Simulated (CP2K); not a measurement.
# BH2I (SMILES BI) at GFN1-xTB

What is the energy difference between two shapes of BH2I at GFN1-xTB? 

The calculation is run with CP2K 2026.2.

1 further run of the same task is left out (set aside as unsound or not needed).

## (1) Starting point

BH2I has 4 atoms, charge 0, and is taken as a singlet. SMILES: `BI`. Geometry: relaxed at GFN2-xTB.

Bond lengths: B1–I2 2.077 Å, B1–H3 1.166 Å, B1–H4 1.166 Å. Angles: I2–B1–H3 119.3°, I2–B1–H4 119.2°, H3–B1–H4 121.5°.

## (2) Energy and forces at GFN1-xTB

Contents of job.inp:

```
&GLOBAL
    PROJECT job
    RUN_TYPE ENERGY_FORCE
    PRINT_LEVEL MEDIUM
&END GLOBAL
&FORCE_EVAL
    METHOD Quickstep
    &DFT
        &QS
            METHOD XTB
            EPS_DEFAULT 1.0E-10
            &XTB
                GFN_TYPE TBLITE
                &TBLITE
                    METHOD GFN1
                &END TBLITE
                CHECK_ATOMIC_CHARGES F
            &END XTB
        &END QS
        &POISSON
            PERIODIC NONE
            POISSON_SOLVER ANALYTIC
        &END POISSON
        &SCF
            SCF_GUESS ATOMIC
            EPS_SCF 1.0E-07
            MAX_SCF 150
            ADDED_MOS 2
            &DIAGONALIZATION
                ALGORITHM STANDARD
            &END DIAGONALIZATION
            &MIXING
                METHOD DIRECT_P_MIXING
                ALPHA 0.4
            &END MIXING
            &SMEAR ON
                METHOD FERMI_DIRAC
                ELECTRONIC_TEMPERATURE [K] 300
            &END SMEAR
        &END SCF
        &PRINT
            &MOMENTS
                PERIODIC F
                REFERENCE COM
                MAX_MOMENT 1
            &END MOMENTS
            &MO ON
                ENERGIES T
                OCCUPATION_NUMBERS T
                NDIGITS 6
                &EACH
                    QS_SCF 0
                &END EACH
                ADD_LAST NUMERIC
            &END MO
            &HIRSHFELD OFF
            &END HIRSHFELD
        &END PRINT
    &END DFT
    &SUBSYS
        &CELL
            ABC 18.7 17.5 17.7
            PERIODIC NONE
        &END CELL
        &COORD
            UNIT bohr
            B     -0.3752618     0.0732269    -0.2251042
            I      2.9886208    -0.6807927     1.6506191
            H     -2.1553460    -1.1472716     0.2218727
            H     -0.4580129     1.7548375    -1.6473876
        &END COORD
        &TOPOLOGY
            &CENTER_COORDINATES
            &END CENTER_COORDINATES
        &END TOPOLOGY
    &END SUBSYS
    # extra output
    &PRINT
        &FORCES ON
        &END FORCES
    &END PRINT
&END FORCE_EVAL
```

Started as:

```bash
$ OMP_NUM_THREADS=1 cp2k.psmp -i job.inp -o job.out
```

Log, shortened:

```text
CP2K| version string:                                       CP2K version 2026.2
[...]
 GLOBAL| Method name                                                        CP2K
[...]
 GLOBAL| Run type                                                   ENERGY_FORCE
[...]
                             - Atoms:                                          4
[...]
                             - Spherical basis functions:                     17
[...]
 Number of electrons:                                                         12
[...]
  *** SCF run converged in    10 steps ***
[...]
  Fermi energy:                                                -0.30889466404323
[...]
 TB_DIPOLE| Moment [Debye]          0.13902162      -0.04106228       0.06384155
 TB_DIPOLE| Derivative [a.u.]       0.00000000       0.00000000       0.00000000
[...]
 ENERGY| Total FORCE_EVAL ( QS ) energy [hartree]             -6.404297599436063
 FORCES| Atomic forces [hartree/bohr]
 FORCES|   Atom     x               y               z               |f|
 FORCES|      1 -1.39012571E-02  4.10411173E-03 -6.29011900E-03   1.58004519E-02
 FORCES|      2  2.71565572E-02 -6.40768540E-03  1.47611282E-02   3.15662468E-02
 FORCES|      3 -8.96287680E-03 -2.93975386E-03 -1.57973877E-03   9.56404140E-03
 FORCES|      4 -4.29242325E-03  5.24332752E-03 -6.89127042E-03   9.66472911E-03
 FORCES| Sum     4.85722573E-17  3.29597460E-17  3.55618313E-17
 FORCES| Total atomic force                                       6.86312821E-17
[...]
```

It took 1.2 s on 1 thread of AMD EPYC 7R43 (Zen 3), shared host; peak memory 0.18 GiB.

## (3) The distorted shape at the same level

Contents of run.inp:

```
&GLOBAL
   PROJECT_NAME run
   RUN_TYPE ENERGY_FORCE
   PRINT_LEVEL MEDIUM
&END GLOBAL

&FORCE_EVAL
   METHOD Quickstep
   &DFT
      CHARGE 0
      MULTIPLICITY 1
      &QS
         METHOD XTB
         EPS_DEFAULT 1.0E-10
         &XTB
            GFN_TYPE TBLITE
            &TBLITE
               METHOD GFN1
            &END TBLITE
            CHECK_ATOMIC_CHARGES F
         &END XTB
      &END QS
      &POISSON
         PERIODIC NONE
         POISSON_SOLVER ANALYTIC
      &END POISSON
      &SCF
         SCF_GUESS ATOMIC
         EPS_SCF 1.0E-07
         MAX_SCF 150
         ADDED_MOS 2
         &DIAGONALIZATION
            ALGORITHM STANDARD
         &END DIAGONALIZATION
         &MIXING
            METHOD DIRECT_P_MIXING
            ALPHA 0.4
         &END MIXING
         &SMEAR ON
            METHOD FERMI_DIRAC
            ELECTRONIC_TEMPERATURE [K] 300
         &END SMEAR
      &END SCF
      &PRINT
         &MOMENTS
            PERIODIC F
            REFERENCE COM
            MAX_MOMENT 1
         &END MOMENTS
         &MO ON
            ENERGIES T
            OCCUPATION_NUMBERS T
            NDIGITS 6
            &EACH
               QS_SCF 0
            &END EACH
            ADD_LAST NUMERIC
         &END MO
         &HIRSHFELD OFF
         &END HIRSHFELD
      &END PRINT
   &END DFT
   &SUBSYS
      &CELL
         ABC [angstrom] 18.7 17.6 17.8
         PERIODIC NONE
      &END CELL
      &COORD
         UNIT bohr
         B     -0.4071906     0.0600952    -0.1884775
         I      3.0313531    -0.6957178     1.6434608
         H     -2.1623437    -1.1761693     0.2334057
         H     -0.4774450     1.7576267    -1.6995403
      &END COORD
      &TOPOLOGY
         &CENTER_COORDINATES
         &END CENTER_COORDINATES
      &END TOPOLOGY
   &END SUBSYS
   &PRINT
      &FORCES ON
      &END FORCES
   &END PRINT
&END FORCE_EVAL
```

Started as:

```bash
$ OMP_NUM_THREADS=1 cp2k.psmp -i run.inp > run.out 2>&1
```

Log, shortened:

```text
CP2K| version string:                                       CP2K version 2026.2
[...]
 GLOBAL| Method name                                                        CP2K
[...]
 GLOBAL| Run type                                                   ENERGY_FORCE
[...]
                             - Atoms:                                          4
[...]
                             - Spherical basis functions:                     17
[...]
 Number of electrons:                                                         12
[...]
  *** SCF run converged in    11 steps ***
[...]
  Fermi energy:                                                -0.31076403358564
[...]
 TB_DIPOLE| Moment [Debye]          0.07826917      -0.06104748       0.09353348
 TB_DIPOLE| Derivative [a.u.]       0.00000000       0.00000000       0.00000000
[...]
 ENERGY| Total FORCE_EVAL ( QS ) energy [hartree]             -6.405233775363098
 FORCES| Atomic forces [hartree/bohr]
 FORCES|   Atom     x               y               z               |f|
 FORCES|      1 -2.99812704E-04  1.39650084E-02 -1.36682468E-02   1.95430888E-02
 FORCES|      2  1.56371239E-02 -3.57973480E-03  8.85559690E-03   1.83236389E-02
 FORCES|      3 -1.14082928E-02 -4.27014191E-03  2.02964303E-04   1.21829574E-02
 FORCES|      4 -3.92901847E-03 -6.11513173E-03  4.60968559E-03   8.60704499E-03
 FORCES| Sum     3.03576608E-17  3.46944695E-18  2.51534904E-17
 FORCES| Total atomic force                                       3.95767951E-17
[...]
```

Run time: 1.1 s. Hardware: 1 thread of AMD EPYC 7R43 (Zen 3), shared host; peak memory 0.19 GiB.

## (4) Outcome

Level: GFN1-xTB.

| quantity | value |
| --- | --- |
| first shape: total energy | -6.40430 Eh |
| first shape: dipole moment (from atomic charges alone) | 0.16 D |
| first shape: HOMO energy | -11.06 eV |
| first shape: LUMO energy | -7.49 eV |
| first shape: HOMO–LUMO gap | 3.57 eV |
| first shape: largest force on an atom | 1.623 eV/Å |
| distorted shape: total energy | -6.40523 Eh |
| distorted shape: dipole moment (from atomic charges alone) | 0.14 D |
| distorted shape: HOMO energy | -11.07 eV |
| distorted shape: LUMO energy | -7.54 eV |
| distorted shape: HOMO–LUMO gap | 3.53 eV |
| distorted shape: largest force on an atom | 1.005 eV/Å |
| energy change with the atoms displaced | -0.025 eV |

What this shows: With the atoms displaced the energy falls by 0.03 eV (2.5 kJ/mol). The first shape isn't relaxed at this level, so the change isn't measured from a minimum. The largest force (first shape) is 1.62 eV/Å: the shape isn't a stationary point for this species at this level. The dipole (first shape) comes from point charges on the atoms alone, without atomic dipoles, so it is partial. The dipole (distorted shape) comes from point charges on the atoms alone, without atomic dipoles, so it is partial.
